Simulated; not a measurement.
# Ta3Tl (element-swapped structure): how the settings move a single-point run

Aim: see which settings change the result for Ta3Tl (element-swapped structure), by how much, and at what cost.

Program: an electronic-structure code. Level of theory: reference: DFT PBEsol, plane waves, PAW, scalar-relativistic, no spin polarisation. These are calculated values, not measurements.

## (1) The system as given

It takes space group Pm-3n (No. 223, cubic). The conventional cell has a = 5.288 Å, b = 5.288 Å, c = 5.288 Å, α = 90.00°, β = 90.00°, γ = 90.00°. Ta (site symmetry -4m2) has 2 Ta at 2.64 Å and 4 Tl at 2.96 Å as nearest neighbours. Around Tl (site symmetry m-3) lie 12 Ta at 2.96 Å.

Coordinates:

```cif
data_structure
_symmetry_space_group_name_H-M 'P 1'
_symmetry_Int_Tables_number 1
_cell_length_a 5.2879
_cell_length_b 5.2879
_cell_length_c 5.2879
_cell_angle_alpha 90.000
_cell_angle_beta 90.000
_cell_angle_gamma 90.000
_cell_volume 147.86
loop_
_atom_site_label
_atom_site_type_symbol
_atom_site_fract_x
_atom_site_fract_y
_atom_site_fract_z
_atom_site_occupancy
Ta1 Ta 0.25000 0.00000 0.50000 1
Ta2 Ta 0.50000 0.75000 0.00000 1
Ta3 Ta 0.75000 0.00000 0.50000 1
Ta4 Ta 0.50000 0.25000 0.00000 1
Ta5 Ta 0.00000 0.50000 0.75000 1
Ta6 Ta 0.00000 0.50000 0.25000 1
Tl1 Tl 0.00000 0.00000 0.00000 1
Tl2 Tl 0.50000 0.50000 0.50000 1
```

## (2) Baseline

Input file input.yaml:

```yaml
crystal:
  lattice:
    - [5.287943, 0.0, 0.0]
    - [0.0, 5.287943, 0.0]
    - [0.0, 0.0, 5.287943]
  atoms:
    - { symbol: Ta, position: [0.25, 0.0, 0.5] }
    - { symbol: Ta, position: [0.5, 0.75, 0.0] }
    - { symbol: Ta, position: [0.75, 0.0, 0.5] }
    - { symbol: Ta, position: [0.5, 0.25, 0.0] }
    - { symbol: Ta, position: [0.0, 0.5, 0.75] }
    - { symbol: Ta, position: [0.0, 0.5, 0.25] }
    - { symbol: Tl, position: [0.0, 0.0, 0.0] }
    - { symbol: Tl, position: [0.5, 0.5, 0.5] }
  symmetry: { tolerance: 0.0003 }
kpoints:
  mp_grid: { grid: [4, 4, 4], shift: [0, 0, 0] }
magnetization:
  spin_polarized: false
scf:
  occupations: { method: fermi_dirac, width: 0.0334 }
hamiltonian:
  pseudopotentials: { kind: paw }
  xc: pbesol
basis:
  ecutwfc: 420
output:
  forces: true
  stress: true
  eigenvalues: true
```

Started as:

```bash
$ dft run input.yaml --threads 1 --pin off --max-ram 2560MiB --backend cpu --events-out ev --progress --plain --runs-dir out
```

Standard output, shortened:

```text
Warning: RAYON_NUM_THREADS=1 ignored (pool sized by the plan → 1); use --threads N
[...]
Pseudopotentials: kind: paw
Pseudopotential: Ta, paw, valence charge 13, recommended cutoff 420 eV (normal), Ta.paw
Pseudopotential: Tl, paw, valence charge 13, recommended cutoff 420 eV (normal), Tl.paw
Functional definition: PBEsol
[...]
Crystal: 8 atoms, lattice volume = 147.863 Å³
Basis set: ecut = 420 eV, 2945 PW (Γ), exchange–correlation on 72×72×72 points (8 copies of the dense FFT grid, shifted against one another)
Bands: 63, of which v1, the nominal top of the filled ones, is band 52 counted from 1 (51 counted from 0)
Symmetry: 48 space group operations
Space group: Pm-3n (ITA 223), of the structure as read, at distance tolerance 1.6e-3 Å
k-points: 10 of 64
[...]
SCF iter   1: F=—  HF=-81428.182320 eV  |F-HF|=—  |Δ(HF+E_count)|=         —  Δρ=9.04e-3  dr2=1.42e-1  ethr=1.77e-3  ⟨swp⟩=5.9  Hψ=2429  notcnv=0  defer=5
[...]
SCF iter   6: F=-81428.128365 eV  HF=-81428.128365 eV  |F-HF|=9.60e-9  |Δ(HF+E_count)|=   9.24e-8  Δρ=3.55e-6  dr2=1.96e-8  ethr=9.62e-11  ⟨swp⟩=9.5  Hψ=2506  notcnv=0
[...]
SCF converged after 6 iterations
Free energy (F): -81428.128365 eV
[...]
E sigma→0 (E₀):  -81428.110303 eV
Entropy (-TS):   -0.036123 eV (-4.515 meV/atom)
Fermi energy:    18.016464 eV
[...]
--- Forces (eV/Å), atoms counted from 1 ---
  atom   1  Ta    -0.00000000    -0.00000000     0.00000000
  atom   2  Ta     0.00000000    -0.00000000     0.00000000
  atom   3  Ta    -0.00000000     0.00000000     0.00000000
  atom   4  Ta    -0.00000000    -0.00000000     0.00000000
  atom   5  Ta     0.00000000     0.00000000     0.00000000
  atom   6  Ta     0.00000000     0.00000000    -0.00000000
  atom   7  Tl     0.00000000     0.00000000     0.00000000
  atom   8  Tl     0.00000000     0.00000000    -0.00000000
[...]
--- Stress (GPa, compression-positive) ---
       -0.861471       0.000000       0.000000
        0.000000      -0.861471       0.000000
        0.000000       0.000000      -0.861471
  P = ⅓ Tr σ = -0.8615 GPa (-8.615 kbar)
--- Band table (eV; the first three rows and the last of 10) ---
[...]
```

It took 3.7 s on 1 thread of Intel Xeon 6975P-C (Granite Rapids), shared host; peak memory 0.44 GiB.

## (3) Changing settings: occupations.method tetrahedron, width left out

Edit input.yaml of step 2 so:

```diff
@@ -20,3 +20,3 @@
 scf:
-  occupations: { method: fermi_dirac, width: 0.0334 }
+  occupations: { method: tetrahedron }
 hamiltonian:
```

Started as:

```bash
$ dft run input.yaml --threads 1 --pin off --max-ram 2560MiB --backend cpu --events-out ev --progress --plain --runs-dir out
```

Standard output, shortened:

```text
Warning: output.forces, output.stress, relax.cell or npt_langevin: where a Kohn–Sham band that disperses or a degenerate level is filled in part under the method tetrahedron, the forces or the stress that this run publishes need not agree with its energy (scf.occupations.method in the [...]
Warning: RAYON_NUM_THREADS=1 ignored (pool sized by the plan → 1); use --threads N
band count auto-derived: 64 (N_el = 104.0; filled up to band 52; 63 by the electrons, moments and atoms)
[...]
Pseudopotentials: kind: paw
Pseudopotential: Ta, paw, valence charge 13, recommended cutoff 420 eV (normal), Ta.paw
Pseudopotential: Tl, paw, valence charge 13, recommended cutoff 420 eV (normal), Tl.paw
Functional definition: PBEsol
[...]
Crystal: 8 atoms, lattice volume = 147.863 Å³
Basis set: ecut = 420 eV, 2945 PW (Γ), exchange–correlation on 72×72×72 points (8 copies of the dense FFT grid, shifted against one another)
Bands: 64, of which v1, the nominal top of the filled ones, is band 52 counted from 1 (51 counted from 0)
Symmetry: 48 space group operations
[...]
SCF converged after 6 iterations
Stability not checked: this state was not tested for a lower state beside it, because cold or Methfessel-Paxton smearing, or corrected tetrahedra, fill the levels in a way that the test cannot read (fill_not_monotonic; see scf.lower_state_search)
Free energy (F): -81428.114910 eV
[...]
E sigma→0 (E₀):  -81428.114910 eV
Entropy (-TS):   -0.023344 eV (-2.918 meV/atom)
Fermi energy:    18.030809 eV
[...]
--- Forces (eV/Å), atoms counted from 1 ---
  atom   1  Ta     0.00000000    -0.00000000     0.00000000
  atom   2  Ta     0.00000000     0.00000000     0.00000000
  atom   3  Ta     0.00000000     0.00000000     0.00000000
  atom   4  Ta    -0.00000000    -0.00000000     0.00000000
  atom   5  Ta     0.00000000     0.00000000    -0.00000000
  atom   6  Ta     0.00000000     0.00000000    -0.00000000
  atom   7  Tl     0.00000000    -0.00000000    -0.00000000
  atom   8  Tl     0.00000000    -0.00000000    -0.00000000
[...]
--- Stress (GPa, compression-positive) ---
       -0.986968      -0.000000       0.000000
        0.000000      -0.986968      -0.000000
        0.000000      -0.000000      -0.986968
  P = ⅓ Tr σ = -0.9870 GPa (-9.870 kbar)
--- Band table (eV; the first three rows and the last of 10) ---
[...]
```

It took 2.9 s on 1 thread of Intel Xeon 6975P-C (Granite Rapids), shared host; peak memory 0.43 GiB.

Changing the smearing moves the energy by -0.6 meV/atom (σ→0 values).

## (4) Changed: symmetry.detect false, hubbard.sites [{species: Ta, l: d, u_eff: 4.0}], hubbard.double_counting fll, tolerance left out

Edit input.yaml of step 2 so:

```diff
@@ -14,3 +14,3 @@
     - { symbol: Tl, position: [0.5, 0.5, 0.5] }
-  symmetry: { tolerance: 0.0003 }
+  symmetry: { detect: false }
 kpoints:
@@ -24,2 +24,3 @@
   xc: pbesol
+  hubbard: { sites: [{ species: Ta, l: d, u_eff: 4.0 }], double_counting: fll }
 basis:
```

Started as:

```bash
$ dft run input.yaml --threads 1 --pin off --max-ram 2560MiB --backend cpu --events-out ev --progress --plain --runs-dir out
```

Standard output, shortened:

```text
Warning: RAYON_NUM_THREADS=1 ignored (pool sized by the plan → 1); use --threads N
Ta: projections on atomic orbitals take those of the free atom [Kr 4d10 4f14] 5s2 5p6 5d3 6s2, of charge +0.00 (hamiltonian.pseudopotentials.projection_atoms); the dataset's partial waves leave at most 6.0e-5 of an orbital's norm unspanned inside its sphere
Tl: projections on atomic orbitals take those of the free atom [Xe 4f14] 5d10 6s2 6p1, of charge +0.00 (hamiltonian.pseudopotentials.projection_atoms); the dataset's partial waves leave at most 3.0e-5 of an orbital's norm unspanned inside its sphere
[...]
Pseudopotentials: kind: paw
Pseudopotential: Ta, paw, valence charge 13, recommended cutoff 420 eV (normal), Ta.paw
Pseudopotential: Tl, paw, valence charge 13, recommended cutoff 420 eV (normal), Tl.paw
Functional definition: PBEsol
[...]
Crystal: 8 atoms, lattice volume = 147.863 Å³
[...]
SCF converged after 10 iterations
Free energy (F): -81399.482729 eV
[...]
E sigma→0 (E₀):  -81399.462267 eV
Entropy (-TS):   -0.040925 eV (-5.116 meV/atom)
Fermi energy:    18.282237 eV
[...]
--- Forces (eV/Å), atoms counted from 1 ---
  atom   1  Ta    -0.00000284     0.00000217    -0.00000601
  atom   2  Ta    -0.00000035     0.00002010     0.00000576
  atom   3  Ta     0.00000283     0.00000228    -0.00000555
  atom   4  Ta    -0.00000036    -0.00002005     0.00000581
  atom   5  Ta     0.00000069    -0.00000217    -0.00002268
  atom   6  Ta    -0.00000004    -0.00000226     0.00002265
  atom   7  Tl     0.00000032     0.00000179     0.00000484
  atom   8  Tl    -0.00000037    -0.00000180    -0.00000483
[...]
--- Stress (GPa, compression-positive) ---
        2.477785       0.000000       0.000001
        0.000000       2.477712      -0.000000
        0.000001      -0.000000       2.477720
  P = ⅓ Tr σ = 2.4777 GPa (24.777 kbar)
--- Band table (eV; the first three rows and the last of 36) ---
[...]
Occupation matrices written to <dir>
```

Run time: 30 s. Hardware: 1 thread of Intel Xeon 6975P-C (Granite Rapids), shared host; peak memory 0.73 GiB.

Changing the use of symmetry and Hubbard U moves the energy by +3.58 eV/atom, and the pressure goes from -0.9 to 2.5 GPa. The U term adds an energy of its own, so the shift says nothing about which run is better. Cost: 10 SCF cycles against 6, 30 s against 3.7 s.

## (5) Variant: spin_polarized true, dr2_threshold 1.0e-06, eigensolver.kind davidson

Edit input.yaml of step 2 so:

```diff
@@ -18,5 +18,7 @@
 magnetization:
-  spin_polarized: false
+  spin_polarized: true
 scf:
   occupations: { method: fermi_dirac, width: 0.0334 }
+  convergence: { dr2_threshold: 1.0e-06 }
+  eigensolver: { kind: davidson }
 hamiltonian:
```

Started as:

```bash
$ dft run input.yaml --threads 1 --pin off --max-ram 2560MiB --backend cpu --events-out ev --progress --plain --runs-dir out
```

Standard output, shortened:

```text
Warning: scf.convergence.dr2_threshold = 1e-6 eV is looser than this run's default, which is 1e-7 eV or tighter. The error in the forces grows as the threshold's square root, so leave the key out unless less accurate forces are enough
Warning: output.stress: scf.convergence.dr2_threshold = 1e-6 eV is looser than the 8e-10 eV advised for a printed stress (1e-10 eV for each atom of the cell: 8). What an SCF threshold leaves in a stress goes as its square root, and in the free energy as the threshold itself, and one [...]
Warning: RAYON_NUM_THREADS=1 ignored (pool sized by the plan → 1); use --threads N
band count auto-derived: 69 (N_el = 104.0; filled up to band 52; 63 by the electrons, moments and atoms)
[...]
Pseudopotentials: kind: paw
Pseudopotential: Ta, paw, valence charge 13, recommended cutoff 420 eV (normal), Ta.paw
Pseudopotential: Tl, paw, valence charge 13, recommended cutoff 420 eV (normal), Tl.paw
Functional definition: PBEsol
[...]
Crystal: 8 atoms, lattice volume = 147.863 Å³
Basis set: ecut = 420 eV, 2945 PW (Γ), exchange–correlation on 72×72×72 points (8 copies of the dense FFT grid, shifted against one another)
[...]
Magnetization: 0.0000 μB (52.0000 up, 52.0000 down)
Absolute magnetization: 0.0000 μB (∫|ρ↑−ρ↓|)
Spin contamination: 0.0000 ħ² per cell (⟨S²⟩ above its minimum at these occupations)
Per-site moments (μB) at R_I (Å): [(0.0, 1.0906382437500002), (0.0, 1.0906382437500002), (0.0, 1.0906382437500002), (0.0, 1.0906382437500002), (0.0, 1.0906382437500002), (0.0, 1.0906382437500002), (0.0, 1.2193706259429926), (0.0, 1.2193706259429926)]
Free energy (F): -81428.128364 eV
[...]
E sigma→0 (E₀):  -81428.110305 eV
Entropy (-TS):   -0.036119 eV (-4.515 meV/atom)
Fermi energy:    18.016476 eV
[...]
--- Forces (eV/Å), atoms counted from 1 ---
  atom   1  Ta    -0.00000000    -0.00000000     0.00000000
  atom   2  Ta     0.00000000    -0.00000000     0.00000000
  atom   3  Ta    -0.00000000     0.00000000     0.00000000
  atom   4  Ta    -0.00000000     0.00000000     0.00000000
  atom   5  Ta     0.00000000     0.00000000     0.00000000
  atom   6  Ta     0.00000000     0.00000000     0.00000000
  atom   7  Tl     0.00000000     0.00000000    -0.00000000
  atom   8  Tl     0.00000000    -0.00000000    -0.00000000
[...]
--- Stress (GPa, compression-positive) ---
       -0.861660       0.000000       0.000000
       -0.000000      -0.861660       0.000000
        0.000000       0.000000      -0.861660
  P = ⅓ Tr σ = -0.8617 GPa (-8.617 kbar)
--- Band table (eV; the first three rows and the last of 20) ---
[...]
```

Run time: 9.7 s. Hardware: 1 thread of Intel Xeon 6975P-C (Granite Rapids), shared host; peak memory 0.51 GiB.

With the changed spin polarisation, convergence setting and solver the energy stays within 0.5 meV/atom: no moment was seeded, so none could form, and both runs end non-magnetic.

## (6) Variant: occupations.method cold, occupations.width 0.3, dispersion d3bjatm

Edit input.yaml of step 2 so:

```diff
@@ -20,3 +20,3 @@
 scf:
-  occupations: { method: fermi_dirac, width: 0.0334 }
+  occupations: { method: cold, width: 0.3 }
 hamiltonian:
@@ -24,2 +24,3 @@
   xc: pbesol
+  dispersion: d3bjatm
 basis:
```

Started as:

```bash
$ dft run input.yaml --threads 1 --pin off --max-ram 2560MiB --backend cpu --events-out ev --progress --plain --runs-dir out
```

Standard output, shortened:

```text
Warning: RAYON_NUM_THREADS=1 ignored (pool sized by the plan → 1); use --threads N
[...]
Pseudopotentials: kind: paw
Pseudopotential: Ta, paw, valence charge 13, recommended cutoff 420 eV (normal), Ta.paw
Pseudopotential: Tl, paw, valence charge 13, recommended cutoff 420 eV (normal), Tl.paw
Functional definition: PBEsol
[...]
Crystal: 8 atoms, lattice volume = 147.863 Å³
Basis set: ecut = 420 eV, 2945 PW (Γ), exchange–correlation on 72×72×72 points (8 copies of the dense FFT grid, shifted against one another)
Bands: 63, of which v1, the nominal top of the filled ones, is band 52 counted from 1 (51 counted from 0)
Symmetry: 48 space group operations
Space group: Pm-3n (ITA 223), of the structure as read, at distance tolerance 1.6e-3 Å
k-points: 10 of 64
[...]
SCF iter   1: F=—  HF=-81433.072763 eV  |F-HF|=—  |Δ(HF+E_count)|=         —  Δρ=8.71e-3  dr2=1.29e-1  ethr=1.77e-3  ⟨swp⟩=5.1  Hψ=2358  notcnv=0
[...]
Fermi energy:    18.058197 eV
Step filling:    the computed levels leave a gap of 0.0253 eV = 0.1 smearing widths at the electron count; against every level under it full and every level over it empty, smearing changes F+E_penalty+E_count by +39.871 meV and its σ→0 estimate by +40.778 meV
[...]
--- Forces (eV/Å), atoms counted from 1 ---
  atom   1  Ta     0.00000000    -0.00000000     0.00000000
  atom   2  Ta     0.00000000     0.00000000     0.00000000
  atom   3  Ta     0.00000000     0.00000000     0.00000000
  atom   4  Ta    -0.00000000    -0.00000000     0.00000000
  atom   5  Ta     0.00000000     0.00000000     0.00000000
  atom   6  Ta     0.00000000     0.00000000    -0.00000000
  atom   7  Tl     0.00000000     0.00000000    -0.00000000
  atom   8  Tl     0.00000000     0.00000000     0.00000000
[...]
--- Stress (GPa, compression-positive) ---
       -5.599346      -0.000000       0.000000
        0.000000      -5.599346      -0.000000
        0.000000      -0.000000      -5.599346
  P = ⅓ Tr σ = -5.5993 GPa (-55.993 kbar)
--- Band table (eV; the first three rows and the last of 10) ---
[...]
```

It took 4.5 s on 1 thread of Intel Xeon 6975P-C (Granite Rapids), shared host; peak memory 0.44 GiB.

The energy moves by -614.2 meV/atom, nearly all of it the dispersion term itself (-619.3 meV/atom); that offset belongs to the model and is no gain or loss of stability; the pressure goes from -0.9 to -5.6 GPa.

## (7) Side by side

| run | ending | energy change | pressure (GPa) | gap (eV) | force (eV/Å) | cycles | time |
| --- | --- | --- | --- | --- | --- | --- | --- |
| reference | converged | 0 | -0.9 | 0.00 | 0.00 | 6 | 3.7 s |
| 1: occupations.method tetrahedron, width left out | converged | -0.6 meV/atom (σ→0) | -1.0 | 0.00 | 0.00 | 6 | 2.9 s |
| 2: symmetry.detect false, hubbard.sites [{species: Ta, l: d, u_eff: 4.0}], hubbard.double_counting fll, tolerance left out | converged | +3.58 eV/atom (U changed: no physical gain or loss) | 2.5 | 0.00 | 0.00 | 10 | 30 s |
| 3: spin_polarized true, dr2_threshold 1.0e-06, eigensolver.kind davidson | converged | 0.0 meV/atom | -0.9 | 0.00 | 0.00 | 9 | 9.7 s |
| 4: occupations.method cold, occupations.width 0.3, dispersion d3bjatm | converged | -614.2 meV/atom (σ→0) (offset of the dispersion model) | -5.6 | 0.00 | 0.00 | 6 | 4.5 s |

Residual by cycle in the longest SCF loop of each run; runs are numbered as in the table. The quantity is the density residual dr2, in eV.

| cycle | reference | run 1 | run 2 | run 3 | run 4 |
| --- | --- | --- | --- | --- | --- |
| 1 | 0.142 | 0.13 | 5.66 | 6.07 | 0.129 |
| 2 | 0.0463 | 0.0423 | 1.74 | 3.26 | 0.0399 |
| 3 | 1.9e-4 | 2.3e-4 | 0.0697 | 0.42 | 2.0e-4 |
| 4 | 1.3e-5 | 1.5e-5 | 0.00372 | 0.126 | 1.1e-5 |
| 5 | 3.9e-7 | 5.8e-7 | 4.2e-4 | 0.0256 | 5.0e-7 |
| 6 | 2.0e-8 | 2.5e-8 | 1.1e-4 | 0.00162 | 2.2e-8 |
| 7 | - | - | 6.8e-5 | 1.9e-4 | - |
| 8 | - | - | 1.0e-5 | 8.6e-6 | - |
| 9 | - | - | 2.7e-7 | 6.7e-7 | - |
| 10 | - | - | 1.3e-8 | - | - |

What this shows: A changed U is a change of model: its shifts are not errors of convergence. Of the variants the dearest is «symmetry.detect false, hubbard.sites [{species: Ta, l: d, u_eff: 4.0}], hubbard.double_counting fll, tolerance left out» (30 s), the cheapest «occupations.method tetrahedron, width left out» (2.9 s), on a shared host.

The reference is no final answer either: the structure is made up and not relaxed.
